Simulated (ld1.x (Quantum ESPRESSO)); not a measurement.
# Pseudopotential generation for hafnium: ultrasoft, PBEsol, part 2 of 2

Aim: build the potential from the settings below, then test how well it stands in for the atom: other configurations, scattering, ghost states and the plane-wave cutoff that it needs.

ld1.x (Quantum ESPRESSO) 7.5; PBEsol, scalar-relativistic. Step numbers count through all parts.

**3. Transferability test**

Hf.test.in

```
 &input
   title='Hf', zed=72., rel=1, dft='PBESOL', iswitch=2,
   config='[Xe] 4f14 5d1 6s0 6p0'
 /
 &test
   file_pseudo='Hf.UPF', nconf=8,
   configts(1)='4f14 5s2 5p6 5d1 6s0 6p0',
   configts(2)='4f14 5s2 5p6 5d2 6s2 6p0',
   configts(3)='4f14 5s2 5p6 5d2 6s1 6p0',
   configts(4)='4f14 5s2 5p6 5d2 6s0 6p0',
   configts(5)='4f14 5s2 5p6 5d2 6s0 6p2',
   configts(6)='4f14 5s2 5p6 5d3 6s1 6p0',
   configts(7)='4f13 5s2 5p6 5d2 6s2 6p0',
   configts(8)='4f14 5s1 5p6 5d2 6s2 6p0'
 /
```

Started as:

```bash
$ ld1.x < Hf.test.in > Hf.test.out
```

Hf.test.out, the pseudopotential blocks, each with the warnings that came before it:

```text
     ---------------------- Testing the pseudopotential ----------------------

     Hf
     scalar relativistic calculation

     atomic number is 72.00   valence charge is 26.00
     dft =PBESOL   lsd =0 sic =0 latt =0  beta=0.20 tr2=1.0E-14
     mesh =1271 r(mesh) =  99.31870 xmin = -7.00 dx = 0.01250

     n l     nl             e AE (Ry)        e PS (Ry)    De AE-PS (Ry)
     4 3     4F   1(14.00)       -3.24803       -3.24803        0.00000
     1 0     5S   1( 2.00)       -6.93224       -6.93224       -0.00000
     2 1     5P   1( 6.00)       -4.59757       -4.59757       -0.00000
     3 2     5D   1( 1.00)       -1.99168       -1.99168       -0.00000
     2 0     6S   1( 0.00)       -1.89303       -1.89302       -0.00001
     3 1     6P   1( 0.00)       -1.40130       -1.40130       -0.00000

     eps = 1.5E-17  iter =  6

     Etot =  -30144.097638 Ry,  -15072.048819 Ha, -410131.341933 eV
     Etotps =  -672.910356 Ry,    -336.455178 Ha,   -9155.411808 eV

     Ekin =     180.050018 Ry,      90.025009 Ha,    2449.705290 eV
     Encl =   -1623.895761 Ry,    -811.947881 Ha,  -22094.227393 eV
     Ehrt =     528.057303 Ry,     264.028652 Ha,    7184.585621 eV
     Ecxc =    -135.124699 Ry,     -67.562350 Ha,   -1838.465189 eV
     (Ecc =     -64.321230 Ry,     -32.160615 Ha,    -875.134917 eV)
     Epseu=     378.002783 Ry,     189.001391 Ha,    5142.989864 eV

     ---------------------- End of pseudopotential test ----------------------

     ---------------------- Testing the pseudopotential ----------------------

     Hf
     [...]
     n l     nl             e AE (Ry)        e PS (Ry)    De AE-PS (Ry)
     4 3     4F   1(14.00)       -1.23918       -1.22266       -0.01652  !
     1 0     5S   1( 2.00)       -4.92741       -4.91966       -0.00775  !
     2 1     5P   1( 6.00)       -2.61577       -2.61038       -0.00539  !
     3 2     5D   1( 2.00)       -0.19948       -0.19872       -0.00076
     2 0     6S   1( 2.00)       -0.37710       -0.37730        0.00020
     3 1     6P   1( 0.00)       -0.10069       -0.09615       -0.00455

     eps = 5.1E-15  iter = 13

     Etot =  -30147.327533 Ry,  -15073.663767 Ha, -410175.286894 eV
     Etotps =  -676.139620 Ry,    -338.069810 Ha,   -9199.348173 eV
     dEtot_ae =      -3.229895 Ry
     dEtot_ps =      -3.229263 Ry,   Delta E=      -0.000632 Ry

     [...]
     ---------------------- End of pseudopotential test ----------------------

     ---------------------- Testing the pseudopotential ----------------------

     Hf
     [...]
     n l     nl             e AE (Ry)        e PS (Ry)    De AE-PS (Ry)
     4 3     4F   1(14.00)       -1.75026       -1.73290       -0.01736  !
     1 0     5S   1( 2.00)       -5.43843       -5.43002       -0.00841  !
     2 1     5P   1( 6.00)       -3.12754       -3.12137       -0.00617  !
     3 2     5D   1( 2.00)       -0.67976       -0.67838       -0.00139
     2 0     6S   1( 1.00)       -0.80898       -0.80895       -0.00003
     3 1     6P   1( 0.00)       -0.46543       -0.45963       -0.00580  !

     eps = 1.9E-15  iter = 11

     Etot =  -30146.738930 Ry,  -15073.369465 Ha, -410167.278537 eV
     Etotps =  -675.550711 Ry,    -337.775356 Ha,   -9191.335669 eV
     dEtot_ae =      -2.641292 Ry
     dEtot_ps =      -2.640355 Ry,   Delta E=      -0.000937 Ry

     [...]
     ---------------------- End of pseudopotential test ----------------------

     ---------------------- Testing the pseudopotential ----------------------

     Hf
     [...]
     n l     nl             e AE (Ry)        e PS (Ry)    De AE-PS (Ry)
     4 3     4F   1(14.00)       -2.34716       -2.33091       -0.01625  !
     1 0     5S   1( 2.00)       -6.03507       -6.02685       -0.00822  !
     2 1     5P   1( 6.00)       -3.72237       -3.71598       -0.00639  !
     3 2     5D   1( 2.00)       -1.22693       -1.22494       -0.00199
     2 0     6S   1( 0.00)       -1.27842       -1.27808       -0.00034
     3 1     6P   1( 0.00)       -0.87096       -0.86597       -0.00499

     eps = 4.3E-15  iter = 13

     Etot =  -30145.698005 Ry,  -15072.849003 Ha, -410153.116035 eV
     Etotps =  -674.509628 Ry,    -337.254814 Ha,   -9177.171012 eV
     dEtot_ae =      -1.600367 Ry
     dEtot_ps =      -1.599272 Ry,   Delta E=      -0.001095 Ry

     [...]
     ---------------------- End of pseudopotential test ----------------------

     Warning: n=4, l=3 expected 0 nodes, found 1
     ---------------------- Testing the pseudopotential ----------------------

     Hf
     [...]
     n l     nl             e AE (Ry)        e PS (Ry)    De AE-PS (Ry)
     4 3     4F   1(14.00)       -1.44896       -1.48955        0.04059  !
     1 0     5S   1( 2.00)       -5.13826       -5.14439        0.00614  !
     2 1     5P   1( 6.00)       -2.82517       -2.82825        0.00308
     3 2     5D   1( 2.00)       -0.36649       -0.37350        0.00701  !
     2 0     6S   1( 0.00)       -0.49856       -0.50614        0.00759  !
     3 1     6P   1( 2.00)       -0.19349       -0.18984       -0.00366

     eps = 8.8E-15  iter = 16

     Etot =  -30146.745438 Ry,  -15073.372719 Ha, -410167.367092 eV
     Etotps =  -675.542232 Ry,    -337.771116 Ha,   -9191.220296 eV
     dEtot_ae =      -2.647800 Ry
     dEtot_ps =      -2.631875 Ry,   Delta E=      -0.015925 Ry

     [...]
     ---------------------- End of pseudopotential test ----------------------

     Warning: n=3, l=1 expected 1 nodes, found 2
     ---------------------- Testing the pseudopotential ----------------------

     Hf
     [...]
     n l     nl             e AE (Ry)        e PS (Ry)    De AE-PS (Ry)
     4 3     4F   1(14.00)       -1.13777       -1.11737       -0.02039  !
     1 0     5S   1( 2.00)       -4.82454       -4.81561       -0.00893  !
     2 1     5P   1( 6.00)       -2.52090       -2.51440       -0.00649  !
     3 2     5D   1( 3.00)       -0.14697       -0.14663       -0.00034
     2 0     6S   1( 1.00)       -0.34951       -0.35017        0.00066
     3 1     6P   1( 0.00)       -0.09180       -0.09180        0.00000

     eps = 8.7E-15  iter = 15

     Etot =  -30147.136839 Ry,  -15073.568420 Ha, -410172.692374 eV
     Etotps =  -675.947649 Ry,    -337.973824 Ha,   -9196.736278 eV
     dEtot_ae =      -3.039201 Ry
     dEtot_ps =      -3.037293 Ry,   Delta E=      -0.001909 Ry

     [...]
     ---------------------- End of pseudopotential test ----------------------

     ---------------------- Testing the pseudopotential ----------------------

     Hf
     [...]
     n l     nl             e AE (Ry)        e PS (Ry)    De AE-PS (Ry)
     4 3     4F   1(13.00)       -2.53161       -2.57547        0.04386  !
     1 0     5S   1( 2.00)       -5.93971       -5.96759        0.02787  !
     2 1     5P   1( 6.00)       -3.54408       -3.55066        0.00659  !
     3 2     5D   1( 2.00)       -0.90101       -0.91047        0.00946  !
     2 0     6S   1( 2.00)       -0.91303       -0.91502        0.00199
     3 1     6P   1( 0.00)       -0.52453       -0.47524       -0.04929  !

     eps = 7.0E-15  iter = 18

     Etot =  -30145.462802 Ry,  -15072.731401 Ha, -410149.915936 eV
     Etotps =  -674.266886 Ry,    -337.133443 Ha,   -9173.868336 eV
     dEtot_ae =      -1.365164 Ry
     dEtot_ps =      -1.356530 Ry,   Delta E=      -0.008634 Ry

     [...]
     ---------------------- End of pseudopotential test ----------------------

     ---------------------- Testing the pseudopotential ----------------------

     Hf
     [...]
     n l     nl             e AE (Ry)        e PS (Ry)    De AE-PS (Ry)
     4 3     4F   1(14.00)       -2.24013       -2.25773        0.01760  !
     1 0     5S   1( 1.00)       -5.86432       -5.88320        0.01887  !
     2 1     5P   1( 6.00)       -3.49946       -3.51133        0.01186  !
     3 2     5D   1( 2.00)       -0.89543       -0.89915        0.00372
     2 0     6S   1( 2.00)       -0.91165       -0.91216        0.00051
     3 1     6P   1( 0.00)       -0.52329       -0.51335       -0.00994  !

     eps = 1.7E-16  iter = 21

     Etot =  -30141.952293 Ry,  -15070.976146 Ha, -410102.153026 eV
     Etotps =  -670.755542 Ry,    -335.377771 Ha,   -9126.094065 eV
     dEtot_ae =       2.145345 Ry
     dEtot_ps =       2.154814 Ry,   Delta E=      -0.009469 Ry

     [...]
     ---------------------- End of pseudopotential test ----------------------
```

The tests as a table, with energies relative to 4f14 5s2 5p6 5d1 6s0 6p0. A star marks tests that logged a warning. The frozen-core shift comes from a second all-electron run, not shown, with the core orbitals held at their reference shape; it is that run's ΔE less the relaxed one.

```csv
valence configuration,charge,ΔE all-electron (eV),error AE − PS (meV),frozen-core shift (meV)
4f14 5s2 5p6 5d2 6s2 6p0,0,-43.945,-8.6,-9.6
4f14 5s2 5p6 5d2 6s1 6p0,+1,-35.937,-13,-6.8
4f14 5s2 5p6 5d2 6s0 6p0,+2,-21.774,-15,-2.5
4f14 5s2 5p6 5d2 6s0 6p2 *,0,-36.025,-217,-7.7
4f14 5s2 5p6 5d3 6s1 6p0 *,0,-41.350,-26,-5.7
4f13 5s2 5p6 5d2 6s2 6p0,+1,-18.574,-117,+43
4f14 5s1 5p6 5d2 6s2 6p0,+1,29.189,-129,+41
```

**4. Logarithmic derivatives**

Taken from the files of the generation run. The phase is arctan(r·u′/u) with u = r·R, unwrapped, with energies in Ry. A pole is an energy at which the radial function vanishes at the test radius. The pseudo phase is shifted by a multiple of π to meet the all-electron one at the reference energy. Levels narrower than the energy grid can be missing from the poles. Left out: p, where the overlap operator is not positive , so their phases aren't trusted. The last column is the largest difference on the grid between −1 and +1 Ry.

| channel | radius (bohr) | reference (Ry) | poles AE | poles PS | window around the reference with phases within 0.05 rad (Ry) | largest difference near zero (rad) |
| --- | --- | --- | --- | --- | --- | --- |
| s | 2.41 | -1.89 | -6.85, 2.02 | -6.85, 1.99 | the whole range | 0.001 |
| d | 2.41 | -1.99 | -0.99 | -0.99 | below 2.4 | 0.002 |
| f | 2.41 | -3.25 | -3.22, 2.93 | -3.22, 2.93 | the whole range | 0.001 |

Phases (rad) along the scan:

```
E (Ry)    d AE    d PS    s AE    s PS
 -9.00   1.413   1.413   1.391   1.391
 -8.52   1.407   1.407   1.379   1.379
 -8.04   1.400   1.400   1.361   1.361
 -7.56   1.392   1.392   1.325   1.325
 -7.08   1.383   1.383   0.939   0.939
 -6.60   1.373   1.373  -1.699  -1.699
 -6.12   1.361   1.361  -1.756  -1.756
 -5.64   1.345   1.345  -1.785  -1.785
 -5.16   1.326   1.326  -1.812  -1.812
 -4.68   1.301   1.301  -1.842  -1.842
 -4.20   1.265   1.265  -1.880  -1.880
 -3.72   1.209   1.209  -1.932  -1.932
 -3.24   1.106   1.106  -2.009  -2.009
 -2.76   0.849   0.849  -2.139  -2.139
 -2.28  -0.161  -0.161  -2.395  -2.394
 -1.80  -1.211  -1.211  -2.958  -2.958
 -1.32  -1.485  -1.485  -3.753  -3.753
 -0.84  -1.601  -1.601  -4.207  -4.207
 -0.36  -1.676  -1.676  -4.414  -4.415
  0.12  -1.740  -1.741  -4.526  -4.527
  0.60  -1.808  -1.810  -4.596  -4.597
  1.08  -1.898  -1.900  -4.646  -4.647
  1.56  -2.041  -2.047  -4.683  -4.684
  2.04  -2.328  -2.347  -4.713  -4.716
  2.52  -3.001  -3.059  -4.740  -4.743
  3.00  -3.839  -3.889  -4.765  -4.769
  3.48  -4.236  -4.263  -4.790  -4.795
  3.96  -4.412  -4.431  -4.816  -4.824
  4.44  -4.508  -4.524  -4.845  -4.857
  4.92  -4.569  -4.583  -4.880  -4.899
```

**5. Cutoff and ghost test in a Bessel basis**

A separate test, outside the generator: the pseudo-atom's Hamiltonian at the reference potential is diagonalised in spherical Bessel functions j_l(qr) that vanish at 20 bohr, with q² up to the cutoff.

No cutoffs are read. The overlap operator is not positive in p (lowest eigenvalue -0.626), so the test is not defined there. Ghost test: ghost state, bound below the all-electron valence or empty levels of the same l: s at -1165.1 eV (p not tested).

**6. What came out**

This closing draws on all 2 parts.

| quantity | value |
| --- | --- |
| cutoffs | not determined |
| bound ghosts | s at -1165.10 eV |
| largest test error (AE − PS) | -217 meV, for 4f14 5s2 5p6 5d2 6s0 6p2 (one of 2 tests with a warning) |
| largest phase difference near zero energy, channels read | 0.002 rad |
| lowest eigenvalue of the overlap (Bessel basis) | -0.626 (p) |
| density cutoff estimated by the generator | 747 Ry |

**Reading.** A bound ghost (s) makes it unfit for use: electrons can fall into a state that the atom doesn't have. The overlap operator is not positive definite in p, so a plane-wave run would break down once the basis is large enough. By total energies transferability is poor: the largest error is 217 meV on 36.0 eV, for 4f14 5s2 5p6 5d2 6s0 6p2. Freezing the core alone would shift it much less, so the error comes from the pseudisation. No cutoffs are read. Near zero energy the phases of the channels with partial waves that could be evaluated agree within 0.002 rad. All of this concerns the isolated atom, not yet a solid.

Timing: the calculation behind this took 4.6 s of wall time on one thread of Arm Neoverse V1. The machine was shared with other jobs.
